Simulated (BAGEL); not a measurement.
# GaHCl2O (SMILES [OH][Ga]([Cl])[Cl]) at PBE0/def2-SVP (density fitting with qzvpp-jkfit)

Aim: the energy change on altering one bond length of GaHCl2O at PBE0/def2-SVP (density fitting with qzvpp-jkfit), from 2 runs. 

The results are computed with BAGEL 1.2.2.

### 1 Starting point

The species is GaHCl2O (5 atoms), meant as a singlet with charge 0. As SMILES, `[OH][Ga]([Cl])[Cl]`. The coordinates come from a PBE0-D4/def2-TZVP relaxation.

Bond lengths: O1–Ga2 1.765 Å, Ga2–Cl3 2.109 Å, Ga2–Cl4 2.123 Å, O1–H5 0.961 Å. Angles: O1–Ga2–Cl3 118.8°, O1–Ga2–Cl4 120.6°, Cl3–Ga2–Cl4 120.6°, Ga2–O1–H5 112.9°.

### 2 The energy at PBE0/def2-SVP (density fitting with qzvpp-jkfit)

File job.json:

```json
{ "bagel": [

{
  "title": "molecule",
  "basis": "svp",
  "df_basis": "qzvpp-jkfit",
  "angstrom": true,
  "geometry": [
    { "atom": "O", "xyz": [       0.254500,       1.354600,       0.245900 ] },
    { "atom": "Ga", "xyz": [       0.118500,      -0.394500,       0.056800 ] },
    { "atom": "Cl", "xyz": [       1.500000,      -1.634900,       1.057700 ] },
    { "atom": "Cl", "xyz": [      -1.407900,      -1.236300,      -1.155800 ] },
    { "atom": "H", "xyz": [      -0.415200,       1.837400,      -0.246000 ] }
  ]
},

{ "title": "ks", "xc_func": "pbe0" },

{ "title": "print", "file": "orbitals.molden", "orbitals": true }

]}
```

Command:

```console
$ BAGEL_NUM_THREADS=1 BAGEL job.json > job.out
```

Standard output:

```text
* using 1 threads per process

  ===============================================================
  ===============================================================

  *** Geometry ***

  { "atom" : "O", "xyz" : [      0.480935,      2.559823,      0.464684 ] },
  { "atom" : "Ga", "xyz" : [      0.223933,     -0.745497,      0.107336 ] },
  { "atom" : "Cl", "xyz" : [      2.834589,     -3.089513,      1.998763 ] },
  { "atom" : "Cl", "xyz" : [     -2.660545,     -2.336268,     -2.184145 ] },
  { "atom" : "H", "xyz" : [     -0.784614,      3.472183,     -0.464873 ] },

  Number of auxiliary basis functions:      617

  Since a DF basis is specified, we compute 2- and 3-index integrals:
    o Being stored without compression. Storage requirement is 0.037 GB

  Number of basis functions:       87
  Number of electrons      :       74

    * METHOD: MOLECULE                             0.41

  *** Kohn-Sham DFT ***

    * Removing 8263 points whose weight is below 1.00e-10
    * Grid points: 66267

  === Nuclear Repulsion ===
   438.6842562153

       - DIIS with orbital gradients will be used.

  === KS iteration (pbe0 / svp) ===
      0      -2843.07059516          0.13529784           0.44
      1      -2670.93281113          0.21529671           0.39
      2      -2834.73270871          0.10256374           0.39
      3      -2849.32485377          0.14827908           0.37
      4      -2854.83456288          0.17958771           0.37
      5      -2863.67893496          0.22709248           0.37
      6      -2862.38753073          0.22374584           0.37
      7      -2852.13021281          0.15331175           0.37
      8      -2846.27766287          0.11276114           0.36
      9      -2902.46737088          0.12767802           0.36
     10      -2858.93130458          0.14161399           0.36
     11      -2890.27383172          0.18838241           0.37
     12      -2900.14223049          0.16052709           0.37
     13      -2901.85584459          0.14660186           0.37
     14      -2863.15874581          0.17637194           0.37
     15      -2916.32799855          0.07281964           0.37
     16      -2918.19325979          0.06062403           0.36
     17      -2919.84424904          0.01690602           0.36
     18      -2919.95914857          0.00718359           0.36
     19      -2919.98459658          0.00290444           0.36
     20      -2919.99244513          0.00062252           0.36
     21      -2919.99267704          0.00023400           0.36
     22      -2919.99270563          0.00006012           0.36
     23      -2919.99270812          0.00002227           0.36
     24      -2919.99270834          0.00001191           0.36
     25      -2919.99270841          0.00000256           0.36
     26      -2919.99270841          0.00000167           0.36
     27      -2919.99270841          0.00000023           0.36
     28      -2919.99270841          0.00000014           0.36
     29      -2919.99270841          0.00000003           0.36
     30      -2919.99270841          0.00000002           0.36
     31      -2919.99270841          0.00000000           0.36
    * SCF iteration converged.

    * Permanent dipole moment:
           (    0.380030,    -0.411098,     0.272718) a.u.

    * METHOD: KS                                  12.06

    * METHOD: PRINT                                0.02

  ===============================================================
```

Wall time 13 s (1 thread of Arm Neoverse V1, shared host); peak memory 0.35 GiB.

### 3 The distorted shape at the same level

File input.json:

```json
{ "bagel" : [

{
  "title" : "molecule",
  "basis" : "svp",
  "df_basis" : "qzvpp-jkfit",
  "angstrom" : true,
  "geometry" : [
    { "atom" : "O", "xyz" : [       0.589329,       1.113215,       0.491835 ] },
    { "atom" : "Ga", "xyz" : [       0.453329,      -0.635885,       0.302735 ] },
    { "atom" : "Cl", "xyz" : [       1.834829,      -1.876285,       1.303635 ] },
    { "atom" : "Cl", "xyz" : [      -1.073071,      -1.477685,      -0.909865 ] },
    { "atom" : "H", "xyz" : [      -0.415200,       1.837400,      -0.246000 ] }
  ]
},

{
  "title" : "ks",
  "xc_func" : "pbe0"
},

{
  "title" : "print",
  "file" : "orbitals.molden",
  "orbitals" : true
}

]}
```

Command:

```console
$ BAGEL_NUM_THREADS=1 BAGEL input.json > input.out
```

Standard output:

```text
* using 1 threads per process

  ===============================================================
  ===============================================================

  *** Geometry ***

  { "atom" : "O", "xyz" : [      1.113670,      2.103671,      0.929433 ] },
  { "atom" : "Ga", "xyz" : [      0.856668,     -1.201648,      0.572086 ] },
  { "atom" : "Cl", "xyz" : [      3.467324,     -3.545665,      2.463513 ] },
  { "atom" : "Cl", "xyz" : [     -2.027810,     -2.792420,     -1.719396 ] },
  { "atom" : "H", "xyz" : [     -0.784614,      3.472183,     -0.464873 ] },

  Number of auxiliary basis functions:      617

  Since a DF basis is specified, we compute 2- and 3-index integrals:
    o Being stored without compression. Storage requirement is 0.037 GB

  Number of basis functions:       87
  Number of electrons      :       74

    * METHOD: MOLECULE                             0.41

  *** Kohn-Sham DFT ***

    * Removing 7866 points whose weight is below 1.00e-10
    * Grid points: 66664

  === Nuclear Repulsion ===
   435.9813410252

       - DIIS with orbital gradients will be used.

  === KS iteration (pbe0 / svp) ===
      0      -2843.56732455          0.13342231           0.48
      1      -2671.84589647          0.21112630           0.45
      2      -2835.88073297          0.09969189           0.45
      3      -2849.90711591          0.14567806           0.44
      4      -2857.63712732          0.18726439           0.44
      5      -2861.82179613          0.21611278           0.45
      6      -2862.45126535          0.21887546           0.45
      7      -2852.97495012          0.15120003           0.45
      8      -2845.65653316          0.10765051           0.45
      9      -2856.71137530          0.15093726           0.45
     10      -2900.47796009          0.14812167           0.45
     11      -2857.70227341          0.14445325           0.45
     12      -2858.71821887          0.16892581           0.46
     13      -2902.49146583          0.13402379           0.45
     14      -2857.61637839          0.13248594           0.45
     15      -2917.89136657          0.05817682           0.45
     16      -2866.75210516          0.16926444           0.45
     17      -2902.11692245          0.22204412           0.45
     18      -2910.07473551          0.16881109           0.45
     19      -2914.17582979          0.13834684           0.45
     20      -2918.30040689          0.05450716           0.44
     21      -2916.48786092          0.07106898           0.44
     22      -2919.70964983          0.01676689           0.45
     23      -2919.89047521          0.00463365           0.45
     24      -2919.90150025          0.00233624           0.45
     25      -2919.90421122          0.00037400           0.45
     26      -2919.90428730          0.00018313           0.45
     27      -2919.90431366          0.00003099           0.45
     28      -2919.90431407          0.00002556           0.45
     29      -2919.90431463          0.00000307           0.45
     30      -2919.90431464          0.00000171           0.46
     31      -2919.90431464          0.00000239           0.46
     32      -2919.90431464          0.00000014           0.46
     33      -2919.90431464          0.00000003           0.46
     34      -2919.90431464          0.00000002           0.45
     35      -2919.90431464          0.00000001           0.45
     36      -2919.90431464          0.00000000           0.45
    * SCF iteration converged.

    * Permanent dipole moment:
           (    0.468495,    -0.540414,     0.334571) a.u.

    * METHOD: KS                                  16.99

    * METHOD: PRINT                                0.02

  ===============================================================
```

Wall time 18 s (1 thread of Arm Neoverse V1, shared host); peak memory 0.35 GiB.

### 4 Summary of results

Level: PBE0/def2-SVP (density fitting with qzvpp-jkfit).

| quantity | value |
| --- | --- |
| first shape: total energy | -2919.99271 Eh |
| first shape: dipole moment | 1.58 D |
| first shape: HOMO energy | -9.23 eV |
| first shape: LUMO energy | -1.38 eV |
| first shape: HOMO–LUMO gap | 7.86 eV |
| distorted shape: total energy | -2919.90431 Eh |
| distorted shape: dipole moment | 2.01 D |
| distorted shape: HOMO energy | -9.06 eV |
| distorted shape: LUMO energy | -2.44 eV |
| distorted shape: HOMO–LUMO gap | 6.62 eV |
| energy change with the O1–H5 bond stretched from 0.961 to 1.442 Å | 2.405 eV |

With the O1–H5 bond stretched from 0.961 to 1.442 Å the energy rises by 2.41 eV (55 kcal/mol). The first shape isn't relaxed at this level, so the change isn't measured from a minimum.
